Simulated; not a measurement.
# CH4OZn: molecular dynamics, part 2 of 2

Aim: follow the molecule's vibrations and see whether its bonds hold. The start is relaxed first. Runs: 150 steps of 0.25 fs at constant energy, with velocities drawn for 500 K; 150 steps of 0.25 fs at constant energy, with velocities drawn for 300 K.

RKS B3LYP-D4/def2-SVP. Earlier steps stand in the parts before.

## 7. Run 2

150 steps of 0.25 fs at constant energy, with velocities drawn for 300 K, from the relaxed start. H is given a mass of 3.016 u.

File input.yaml:

```yaml
crystal:
  periodic: [false, false, false]
  atoms:
    - { symbol: Zn, position_ang: [0.021523, -0.085038, 0.030419] }
    - { symbol: C, position_ang: [-0.000141, -0.004206, 1.965109] }
    - { symbol: H, position_ang: [-0.987913, -0.288728, 2.361329] }
    - { symbol: H, position_ang: [0.75082, -0.684723, 2.39728] }
    - { symbol: H, position_ang: [0.226484, 1.016753, 2.312204] }
    - { symbol: O, position_ang: [0.004178, -0.024279, -1.752747] }
    - { symbol: H, position_ang: [0.239748, -0.847179, -2.199192] }
basis:
  gaussian: { orbitals: def2-SVP }
hamiltonian:
  xc: b3lyp
  dispersion: d4
md:
  timestep: 0.25
  n_steps: 150
  ensemble: nve
  temperature: 300.0
  initial_velocities: maxwell_boltzmann
  seed: 572155
  masses: [{ species: H, mass: 3.016 }]
```

Run with:

```console
dft run input.yaml --threads 1 --pin off --max-ram 2048MiB --backend cpu --events-out ev --progress --plain --runs-dir out
```

Standard output (excerpt; [...] marks lines left out):

```text
Warning: RAYON_NUM_THREADS=1 ignored (pool sized by the plan → 1); use --threads N
[...]
Functional definition: B3LYP
[...]
837 factors; integrals over basis functions are off by at most 3.3e-4 eV
[...]
mean field -51561.35822808 eV, -1894.8449653381 hartree, gradient 1.4e-5 eV, S^2 0.000000; 0 other end points of the search recorded, 0 dependent functions left out
[...]
reference -51561.35845796 eV, -1894.8449737862 hartree; 24, 24 occupied and 55, 55 virtual orbitals, 837 factors
md step     0: t =     0.00 fs  T =   300.0 K  F+E_penalty+E_count = -51561.48837121 eV  E_kin = 0.193890 eV  conserved = -51561.29448121 eV  (27 SCF iters)
[...]
md step    19: t =     4.75 fs  T =   180.9 K  F+E_penalty+E_count = -51561.41136721 eV  E_kin = 0.116918 eV  conserved = -51561.29444958 eV  (24 SCF iters)
[...]
md step    38: t =     9.50 fs  T =    49.4 K  F+E_penalty+E_count = -51561.32638291 eV  E_kin = 0.031957 eV  conserved = -51561.29442587 eV  (20 SCF iters)
[...]
md step    57: t =    14.25 fs  T =   104.1 K  F+E_penalty+E_count = -51561.36172338 eV  E_kin = 0.067282 eV  conserved = -51561.29444122 eV  (19 SCF iters)
[...]
md step    74: t =    18.50 fs  T =   211.0 K  F+E_penalty+E_count = -51561.43082921 eV  E_kin = 0.136353 eV  conserved = -51561.29447626 eV  (23 SCF iters)
md step    75: t =    18.75 fs  T =   213.9 K  F+E_penalty+E_count = -51561.43268863 eV  E_kin = 0.138211 eV  conserved = -51561.29447730 eV  (23 SCF iters)
```

## 8. More of the same log: dynamics from the start

The log, continued (excerpt; [...] marks lines left out):

```text
md step    76: t =    19.00 fs  T =   216.1 K  F+E_penalty+E_count = -51561.43412618 eV  E_kin = 0.139648 eV  conserved = -51561.29447805 eV  (28 SCF iters)
[...]
md step    94: t =    23.50 fs  T =   158.5 K  F+E_penalty+E_count = -51561.39687458 eV  E_kin = 0.102424 eV  conserved = -51561.29445055 eV  (23 SCF iters)
[...]
md step   112: t =    28.00 fs  T =    87.3 K  F+E_penalty+E_count = -51561.35086325 eV  E_kin = 0.056425 eV  conserved = -51561.29443838 eV  (23 SCF iters)
[...]
md step   130: t =    32.50 fs  T =   123.1 K  F+E_penalty+E_count = -51561.37399350 eV  E_kin = 0.079560 eV  conserved = -51561.29443349 eV  (23 SCF iters)
[...]
md step   148: t =    37.00 fs  T =   251.1 K  F+E_penalty+E_count = -51561.45673310 eV  E_kin = 0.162255 eV  conserved = -51561.29447772 eV  (23 SCF iters)
[...]
md step   149: t =    37.25 fs  T =   255.8 K  F+E_penalty+E_count = -51561.45977495 eV  E_kin = 0.165295 eV  conserved = -51561.29447971 eV  (27 SCF iters)
[...]
md step   150: t =    37.50 fs  T =   259.8 K  F+E_penalty+E_count = -51561.46237230 eV  E_kin = 0.167891 eV  conserved = -51561.29448136 eV  (28 SCF iters)
Total energy: -51561.46260300 eV, -1894.8488010455 hartree
Atom 0 at     0.035686    -0.094138     0.037620 Å, force    -0.048694    -0.043875    -0.538018 eV/Å
Atom 1 at    -0.018261    -0.000166     1.979807 Å, force     0.221111    -0.029128    -0.541954 eV/Å
Atom 2 at    -1.040035    -0.228887     2.311375 Å, force     0.052763    -0.065078     0.229989 eV/Å
Atom 3 at     0.727848    -0.679767     2.422921 Å, force    -0.212850    -0.037635     0.084000 eV/Å
Atom 4 at     0.246758     1.026369     2.256084 Å, force    -0.049312     0.174784     0.206039 eV/Å
Atom 5 at    -0.042077    -0.016919    -1.769198 Å, force    -0.002258     0.076829     0.540214 eV/Å
Atom 6 at     0.305087    -0.779455    -2.246139 Å, force     0.039239    -0.075896     0.019730 eV/Å
Dipole moment:     0.140031    -0.259207     0.242171 e Å
```

Run time: 7.6 min. Hardware: 1 thread of Arm Neoverse V1, shared host; peak memory 0.15 GiB.

## 9. Frames and traces

One step in 8; energies are changes from step 0:

```csv
time (fs),T (K),potential energy change (meV/atom),total energy change (meV/atom)
0.0,300,0.0,0.00
2.0,275,2.3,0.00
4.0,210,8.3,0.00
6.0,133,15.4,0.01
8.0,73,21.0,0.01
10.0,46,23.4,0.01
12.0,56,22.5,0.01
14.0,97,18.7,0.01
16.0,155,13.4,0.00
18.0,203,8.9,0.00
20.0,218,7.6,0.00
22.0,193,9.9,0.00
24.0,147,14.2,0.00
26.0,107,17.9,0.01
28.0,87,19.6,0.01
30.0,89,19.5,0.01
32.0,113,17.3,0.01
34.0,164,12.6,0.01
36.0,226,6.8,0.00
37.5,260,3.7,0.00
```

time (fs), T (K) and a bar:
```
      0.0        300 ##############################
      1.8        281 ############################
      3.2        237 #######################
      5.0        171 ###############
      6.5        116 ########
      8.2         68 ##
      9.8         48 
     11.5         51 
     13.0         74 ###
     14.8        118 ########
     16.2        162 ##############
     18.0        203 ###################
     19.5        218 ####################
     21.2        206 ###################
     22.8        176 ###############
     24.5        135 ##########
     26.0        107 #######
     27.8         89 #####
     29.2         86 #####
     31.0         97 ######
     32.5        123 #########
     34.2        172 ###############
     35.8        219 ####################
     37.5        260 #########################
```

## 10. Snapshots as a file

Extended XYZ, with forces in eV/Å:

```xyz
7
time_fs=4.8 T=181 dE=0.0770
Zn    0.022   -0.090    0.028    0.040    0.156    0.025
C     0.017    0.022    1.936   -0.207   -0.569    1.149
H    -0.944   -0.309    2.369   -0.336    0.224   -0.316
H     0.682   -0.727    2.429    0.294    0.537   -0.359
H     0.194    1.032    2.360    0.207   -0.268   -0.221
O    -0.003   -0.015   -1.745    0.058   -0.260   -0.264
H     0.253   -0.850   -2.165   -0.056    0.179   -0.014
7
time_fs=9.5 T=49 dE=0.1620
Zn    0.023   -0.094    0.026    0.078    0.301    0.180
C     0.030    0.038    1.927   -0.595   -0.716    1.270
H    -0.924   -0.315    2.355   -0.583    0.301   -0.400
H     0.636   -0.735    2.438    0.758    0.417   -0.280
H     0.175    1.030    2.394    0.338   -0.154   -0.280
O    -0.009   -0.008   -1.740   -0.030   -0.038   -0.235
H     0.263   -0.843   -2.134    0.034   -0.112   -0.256
7
time_fs=14.0 T=97 dE=0.1310
Zn    0.024   -0.097    0.025    0.125    0.411    0.438
C     0.033    0.042    1.937   -0.864   -0.592    0.518
H    -0.942   -0.301    2.317   -0.513    0.214   -0.218
H     0.641   -0.716    2.429    0.915   -0.049    0.039
H     0.179    1.020    2.407    0.335    0.202   -0.175
O    -0.016   -0.002   -1.739    0.009   -0.191   -0.351
H     0.273   -0.841   -2.120   -0.005    0.004   -0.251
7
time_fs=18.8 T=214 dE=0.0557
Zn    0.025   -0.099    0.025    0.167    0.469    0.578
C     0.022    0.035    1.958   -0.393   -0.482    0.098
H    -0.994   -0.272    2.262   -0.018    0.047    0.127
H     0.704   -0.696    2.420    0.122    0.042   -0.020
H     0.206    1.021    2.409    0.117    0.118   -0.234
O    -0.022    0.001   -1.742    0.082   -0.392   -0.384
H     0.284   -0.838   -2.122   -0.077    0.197   -0.166
7
time_fs=23.5 T=158 dE=0.0915
Zn    0.027   -0.100    0.026    0.171    0.444    0.499
C     0.004    0.020    1.981    0.389   -0.016   -0.221
H    -1.048   -0.240    2.217    0.444   -0.140    0.480
H     0.774   -0.673    2.409   -0.804    0.142   -0.092
H     0.240    1.028    2.393   -0.212   -0.254   -0.354
O    -0.028   -0.001   -1.750   -0.015   -0.088   -0.051
H     0.290   -0.824   -2.137    0.028   -0.087   -0.261
7
time_fs=28.0 T=87 dE=0.1375
Zn    0.030   -0.099    0.029    0.137    0.337    0.294
C    -0.007    0.006    1.999    0.388    0.482   -0.928
H    -1.072   -0.218    2.205    0.513   -0.276    0.661
H     0.794   -0.646    2.395   -0.732   -0.332    0.194
H     0.260    1.021    2.355   -0.325   -0.084   -0.205
O    -0.033   -0.004   -1.758    0.023   -0.127    0.124
H     0.297   -0.814   -2.168   -0.004   -0.001   -0.139
7
time_fs=32.8 T=129 dE=0.1106
Zn    0.033   -0.097    0.034    0.062    0.161   -0.054
C    -0.014   -0.001    2.001    0.015    0.493   -1.418
H    -1.064   -0.214    2.237    0.196   -0.289    0.610
H     0.768   -0.640    2.394   -0.125   -0.730    0.469
H     0.260    1.011    2.303   -0.172    0.427    0.094
O    -0.038   -0.009   -1.765    0.112   -0.262    0.218
H     0.303   -0.802   -2.209   -0.088    0.200    0.081
7
time_fs=37.5 T=260 dE=0.0260
Zn    0.036   -0.094    0.038   -0.049   -0.044   -0.538
C    -0.018    0.000    1.980    0.221   -0.029   -0.542
H    -1.040   -0.229    2.311    0.053   -0.065    0.230
H     0.728   -0.680    2.423   -0.213   -0.038    0.084
H     0.247    1.026    2.256   -0.049    0.175    0.206
O    -0.042   -0.017   -1.769   -0.002    0.077    0.540
H     0.305   -0.779   -2.246    0.039   -0.076    0.020
```

Reading of run 2. The temperature starts at 300 K and averages 154 K in the second half, where it ranges from 85 to 260 K. About half is expected from a start at a minimum: kinetic energy passes into potential energy until both shares match. The total energy strays from its start by at most 0.01 meV/atom, under 0.1 % of the mean kinetic energy, which is good for a step of 0.25 fs. No bond forms or breaks.

## 11. What came out

This closing draws on all 2 parts.

| quantity | value |
| --- | --- |
| relaxation of the start | 6 moves, 0.072 eV lower |
| run 1: length | 150 steps of 0.25 fs |
| run 1: temperature, first and last step | 500 and 219 K |
| run 1: temperature, second half | mean 281 K, from 207 to 356 K |
| run 1: potential energy, second half | +20 meV/atom from this run's first step |
| run 1: largest change of the total energy | 0.02 meV/atom |
| run 1: bonds formed or broken | 0 |
| run 2: length | 150 steps of 0.25 fs |
| run 2: temperature, first and last step | 300 and 260 K |
| run 2: temperature, second half | mean 154 K, from 85 to 260 K |
| run 2: potential energy, second half | +13 meV/atom from this run's first step |
| run 2: largest change of the total energy | 0.01 meV/atom |
| run 2: bonds formed or broken | 0 |

Mean temperatures of the second halves: 281 K, 154 K. No bond formed or broke in any run. A run of 38 fs with 7 atoms shows the motion but fixes no equilibrium value.
